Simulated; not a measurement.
Working through vertical energies of changing the electron count of CH₃AlF₂, SMILES F[CH](F)[AlH2]

Program: the program's Python interface.

Typed at the interpreter:
```pycon
>>> import dft as az
>>> def energy_of(molecule, charge=0, unpaired=0):
...     calc = (
...         molecule.calculation()
...         .basis(gaussian='def2-SVPD')
...         .functional('cam_b3lyp')
...     )
...     if charge:
...         calc = calc.charge(charge)
...     if unpaired:
...         calc = calc.spin('collinear', total=unpaired)
...     return calc.run().report['free_energy_ev']
...
>>> GEOMETRY = '''
... F     0.20550   -0.99140    1.65540
... C     0.60070   -0.48450    0.42120
... F     1.03570   -1.54020   -0.34640
... Al   -0.82090    0.42090   -0.54170
... H     1.42790    0.23950    0.56390
... H    -1.74870    1.50420    0.27220
... H    -0.63900    0.78340   -2.07030
... '''
>>> geometry = az.Crystal.molecule()
>>> for line in GEOMETRY.strip().splitlines():
...     symbol, *xyz = line.split()
...     geometry = geometry.atom(symbol, [float(v) for v in xyz])
...
>>> # total-energy differences at one geometry
>>> parent = energy_of(geometry, 0, 0)
>>> cation = energy_of(geometry, 1, 1)
>>> print(f'E(N)   = {parent:.5f} eV')
E(N)   = -13106.95521 eV
>>> print(f'E(N-1) = {cation:.5f} eV  (1 unpaired)')
E(N-1) = -13096.26813 eV  (1 unpaired)
>>> print(f'vertical ionisation energy {cation - parent:.3f} eV')
vertical ionisation energy 10.687 eV
>>> anion = energy_of(geometry, -1, 1)
>>> print(f'E(N+1) = {anion:.5f} eV  (1 unpaired)')
E(N+1) = -13107.54555 eV  (1 unpaired)
>>> print(f'vertical electron affinity {parent - anion:.3f} eV' + ('' if anion < parent else ' (unbound in this basis)'))
vertical electron affinity 0.590 eV
>>> print(f'fundamental gap IP - EA = {cation + anion - 2 * parent:.3f} eV')
fundamental gap IP - EA = 10.097 eV
```

At this unrelaxed geometry removing an electron costs 10.69 eV and adding one releases 0.59 eV.

Caveats:
- Total energies depend on the basis set; only differences at equal settings carry meaning.
- The geometry is a force-field or estimated start, not a minimum of this method, and the basis set is short of its limit. All parts are taken at fixed geometry, without zero-point energy. At an unrelaxed start these energies can be a whole eV from those at the minimum, and a small affinity can change sign.
- The whole script took 48 s on 1 thread of Arm Neoverse N1 (shared host), peak memory 0.49 GiB.
